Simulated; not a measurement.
# A Hf vacancy in perovskite SrHfO3, 39 atoms, charge −4

How high is the barrier for this jump? The start is relaxed, a band joins it to the far end, and PBEsol and HSE06 are the levels used.

Program: an electronic-structure code, PAW, plane waves. These are calculated values, not measurements.

**1. Starting point**

39 atoms (8 Sr, 7 Hf, 24 O); a = 8.211 Å, b = 8.211 Å, c = 8.211 Å, α = 90.00°, β = 90.00°, γ = 90.00°. All atoms were shaken off their sites by about 0.02 Å along each axis; atoms next to an added one may be pushed further to make room. Defect site 1: (0.250, 0.250, 0.250).

Plan of the steps: (2) PBEsol relaxation at the single k point (¼, ¼, ¼), on 1 × NVIDIA GB300 Max-Q with 8 threads of Arm Neoverse-V2; (3) HSE06 single point at the single k point (¼, ¼, ¼), on 1 × NVIDIA GB300 Max-Q with 8 threads of Arm Neoverse-V2; (4) PBEsol band at the single k point (¼, ¼, ¼), on 1 × NVIDIA GB300 Max-Q with 8 threads of Arm Neoverse-V2; (5) HSE06 single point at the single k point (¼, ¼, ¼), on 1 × NVIDIA GB300 Max-Q with 8 threads of Arm Neoverse-V2.

**2. Relaxation of the positions (PBEsol)**

Input file in.yaml:

```yaml
crystal:
  lattice:
    - [8.211132, 0.000000, 0.000000]
    - [0.000000, 8.211132, 0.000000]
    - [0.000000, 0.000000, 8.211132]
  atoms:
    - { symbol: Sr, position: [0.002299, 0.999560, 0.002094] }
    - { symbol: Sr, position: [0.994907, 0.999900, 0.498240] }
    - { symbol: Sr, position: [0.999203, 0.495705, 0.005600] }
    - { symbol: Sr, position: [0.000974, 0.500423, 0.499250] }
    - { symbol: Sr, position: [0.498303, 0.998570, 0.996535] }
    - { symbol: Sr, position: [0.503178, 0.995946, 0.499581] }
    - { symbol: Sr, position: [0.501399, 0.501689, 0.996098] }
    - { symbol: Sr, position: [0.499920, 0.500394, 0.497713] }
    - { symbol: Hf, position: [0.253087, 0.248260, 0.751778] }
    - { symbol: Hf, position: [0.250329, 0.751388, 0.257284] }
    - { symbol: Hf, position: [0.248248, 0.749417, 0.749634] }
    - { symbol: Hf, position: [0.750962, 0.251342, 0.249414] }
    - { symbol: Hf, position: [0.754645, 0.250961, 0.751170] }
    - { symbol: Hf, position: [0.754351, 0.749845, 0.249452] }
    - { symbol: Hf, position: [0.752677, 0.748593, 0.749754] }
    - { symbol: O, position: [0.251258, 0.251681, 0.001288] }
    - { symbol: O, position: [0.254575, 0.246809, 0.501888] }
    - { symbol: O, position: [0.246473, 0.747648, 0.998949] }
    - { symbol: O, position: [0.249473, 0.751260, 0.496550] }
    - { symbol: O, position: [0.750902, 0.249199, 0.998679] }
    - { symbol: O, position: [0.751621, 0.247362, 0.500867] }
    - { symbol: O, position: [0.747402, 0.748025, 0.997675] }
    - { symbol: O, position: [0.748488, 0.750637, 0.501493] }
    - { symbol: O, position: [0.999161, 0.251404, 0.248112] }
    - { symbol: O, position: [0.999743, 0.250376, 0.751349] }
    - { symbol: O, position: [0.997119, 0.749441, 0.251003] }
    - { symbol: O, position: [0.998176, 0.751357, 0.753117] }
    - { symbol: O, position: [0.499302, 0.249074, 0.249414] }
    - { symbol: O, position: [0.498344, 0.246785, 0.750954] }
    - { symbol: O, position: [0.501525, 0.753497, 0.246697] }
    - { symbol: O, position: [0.500545, 0.752307, 0.748564] }
    - { symbol: O, position: [0.253262, 0.997545, 0.251780] }
    - { symbol: O, position: [0.250830, 0.001227, 0.749269] }
    - { symbol: O, position: [0.250989, 0.500766, 0.250421] }
    - { symbol: O, position: [0.247823, 0.498805, 0.749291] }
    - { symbol: O, position: [0.749394, 0.003958, 0.249111] }
    - { symbol: O, position: [0.743869, 0.002881, 0.751526] }
    - { symbol: O, position: [0.752419, 0.502010, 0.249169] }
    - { symbol: O, position: [0.749475, 0.498079, 0.750334] }
  symmetry: { detect: false }
kpoints:
  mp_grid: { grid: [1, 1, 1], shift: [0.25, 0.25, 0.25] }
hamiltonian:
  xc: pbesol
total_charge: -4
scf:
  occupations: { method: fermi_dirac, width: 0.01 }
relax:
  f_tol: 0.03
  max_steps: 80
  escape_saddle: false
  adjacent_minimum: "off"
output:
  forces: true
  eigenvalues: true
  populations: true
  charged_corrections: { epsilon: 26 }
```

On the command line:

```sh
dft run in.yaml --threads 8 --pin off --max-ram 118750MiB --runs-dir r --events-out ev --progress --plain --backend cuda --devices 0,
```

The log of this run was not kept. Its report gave:

| item | value |
| --- | --- |
| plane waves | 10827 |
| k points | 1 |
| bands | 246 |
| electrons | 410 |
| SCF iterations of the last step | 4 |
| free energy (eV) | -150603.2443 |
| E at zero smearing (eV) | -150603.2443 |
| Fermi energy (eV) | 12.167 |
| largest force (eV/Å) | 0.012 on atom 32 |
| monopole term (eV) | 1.531 |

Run time: 13 s. Hardware: 1 × NVIDIA GB300 Max-Q with 8 threads of Arm Neoverse-V2, shared host; peak host memory 1.8 GiB.

The walk:

```
accepted step  energy change (eV)  largest force component (eV/Å)  SCF cycles
            1               0.000                           2.598          10
            2              -3.655                           0.804           7
            3              -4.682                           0.797           7
            4              -5.114                           0.627           7
            5              -5.701                           0.777           7
            6              -6.085                           0.664           6
            7              -6.692                           0.243           7
            8              -7.026                           0.218           8
            9              -7.305                           0.091           8
           10              -7.345                           0.056           8
           11              -7.361                           0.034           9
           12              -7.365                           0.099           9
           13              -7.410                           0.049           8
           14              -7.438                           0.043          10
           15              -7.455                           0.092           9
           16              -7.461                           0.010           6
           17              -7.461                           0.011           4
```

Largest shifts, less the median shift:

```csv
atom,shift (Å),dx,dy,dz
Sr7,0.838,-0.531,-0.428,0.486
O16,0.710,-0.549,0.425,-0.149
O34,0.676,0.418,0.125,0.516
O28,0.670,0.118,-0.454,-0.478
Sr6,0.601,-0.205,0.236,-0.514
O33,0.594,0.124,-0.009,0.581
O21,0.556,-0.508,0.225,-0.030
Sr4,0.550,0.426,-0.295,-0.184
```

Neighbours of the vacant site, before and after:

| atom | before (Å) | after (Å) | own shift (Å) |
| --- | --- | --- | --- |
| O24 | 2.060 | 2.212 | 0.326 |
| O32 | 2.073 | 2.228 | 0.393 |
| O17 | 2.069 | 2.243 | 0.378 |
| O28 | 2.047 | 2.275 | 0.673 |
| O34 | 2.059 | 2.286 | 0.679 |
| O16 | 2.042 | 2.299 | 0.704 |
| Sr7 | 3.589 | 2.762 | 0.830 |
| Sr1 | 3.537 | 3.011 | 0.549 |

At the single k point (¼, ¼, ¼) the filled levels end at 10.153 eV and the empty ones begin at 14.182 eV, a spacing of 4.03 eV. This point lies off Γ, so the spacing can exceed the gap by much.

**3. Single point with HSE06**

Input file in.yaml:

```yaml
crystal:
  lattice:
    - [8.211132, 0.000000, 0.000000]
    - [0.000000, 8.211132, 0.000000]
    - [0.000000, 0.000000, 8.211132]
  atoms:
    - { symbol: Sr, position: [0.032248, 0.051454, 0.031672] }
    - { symbol: Sr, position: [0.038479, 0.021516, 0.473061] }
    - { symbol: Sr, position: [0.977044, 0.498041, 0.018127] }
    - { symbol: Sr, position: [0.053916, 0.464560, 0.476526] }
    - { symbol: Sr, position: [0.526751, 0.993472, 0.981466] }
    - { symbol: Sr, position: [0.479307, 0.024701, 0.436666] }
    - { symbol: Sr, position: [0.437775, 0.449657, 0.054951] }
    - { symbol: Sr, position: [0.493691, 0.505028, 0.528476] }
    - { symbol: Hf, position: [0.254309, 0.247607, 0.755929] }
    - { symbol: Hf, position: [0.250900, 0.745915, 0.247771] }
    - { symbol: Hf, position: [0.251694, 0.752503, 0.754141] }
    - { symbol: Hf, position: [0.743967, 0.253353, 0.250206] }
    - { symbol: Hf, position: [0.752570, 0.251009, 0.744788] }
    - { symbol: Hf, position: [0.750269, 0.749834, 0.249687] }
    - { symbol: Hf, position: [0.756989, 0.754029, 0.743617] }
    - { symbol: O, position: [0.185435, 0.303505, 0.982841] }
    - { symbol: O, position: [0.276879, 0.210390, 0.518925] }
    - { symbol: O, position: [0.219099, 0.694890, 0.003717] }
    - { symbol: O, position: [0.282847, 0.797071, 0.508624] }
    - { symbol: O, position: [0.791179, 0.227699, 0.992042] }
    - { symbol: O, position: [0.690834, 0.274835, 0.496818] }
    - { symbol: O, position: [0.788542, 0.783345, 0.997315] }
    - { symbol: O, position: [0.708143, 0.723176, 0.495755] }
    - { symbol: O, position: [0.982979, 0.273631, 0.276835] }
    - { symbol: O, position: [0.995966, 0.224067, 0.698643] }
    - { symbol: O, position: [0.998189, 0.694062, 0.278045] }
    - { symbol: O, position: [0.003533, 0.782322, 0.710976] }
    - { symbol: O, position: [0.514802, 0.193858, 0.190783] }
    - { symbol: O, position: [0.499777, 0.278645, 0.800032] }
    - { symbol: O, position: [0.502293, 0.792165, 0.212463] }
    - { symbol: O, position: [0.502213, 0.725840, 0.783764] }
    - { symbol: O, position: [0.209667, 0.981826, 0.239702] }
    - { symbol: O, position: [0.266981, 0.000167, 0.819656] }
    - { symbol: O, position: [0.302956, 0.516026, 0.312917] }
    - { symbol: O, position: [0.241619, 0.503824, 0.706431] }
    - { symbol: O, position: [0.787628, 0.996007, 0.281160] }
    - { symbol: O, position: [0.710274, 0.002601, 0.724654] }
    - { symbol: O, position: [0.708596, 0.499725, 0.209017] }
    - { symbol: O, position: [0.786310, 0.501766, 0.762898] }
  symmetry: { detect: false }
kpoints:
  mp_grid: { grid: [1, 1, 1], shift: [0.25, 0.25, 0.25] }
hamiltonian:
  xc: hse06
total_charge: -4
scf:
  occupations: { method: fermi_dirac, width: 0.01 }
output:
  forces: true
  eigenvalues: true
  populations: true
  charged_corrections: { epsilon: 26 }
  eigenstates: { kpoints: [[0.25, 0.25, 0.25]], e_range: [-6.0, 6.0], localisation: true }
```

On the command line:

```sh
dft run in.yaml --threads 8 --pin off --max-ram 118750MiB --runs-dir r --events-out ev --progress --plain --backend cuda --devices 0,
```

Only the run's report was kept, not its log:

```csv
item,value
plane waves,10827
k points,1
bands,246
electrons,410
SCF iterations,24
outer exchange loops,3
free energy (eV),-152058.8775
E at zero smearing (eV),-152058.8775
Fermi energy (eV),12.061
largest force (eV/Å),0.213 on atom 17
monopole term (eV),1.531
```

Wall time 13 s (1 × NVIDIA GB300 Max-Q with 8 threads of Arm Neoverse-V2, shared host); peak host memory 2.5 GiB.

Top filled level 9.178 eV, lowest empty level 14.944 eV: 5.77 eV apart at the single k point (¼, ¼, ¼). This point lies off Γ, so the spacing can exceed the gap by much.

The states next to the gap (eigenstates.tsv), from the top filled level:

```
level (eV)  spin  filling  atoms sharing it  main element  its share  largest atom
     -0.55  both     2.00              14.0             O       0.94    O17 (0.15)
     -0.47  both     2.00              10.8             O       0.93    O16 (0.14)
     -0.09  both     2.00               6.5             O       0.93    O32 (0.25)
      0.00  both     2.00               6.0             O       0.93    O17 (0.25)
      5.77  both     0.00              14.8            Hf       0.56   Hf14 (0.14)
      5.81  both     0.00              14.1            Hf       0.56   Hf11 (0.12)
      5.97  both     0.00              14.5            Hf       0.57   Hf10 (0.12)
```

On these atoms HSE06 leaves forces up to 0.21 eV/Å (on O17), as they were relaxed at another level of theory (and may have been on other k points).

(Part 1 of 2 ends here.)
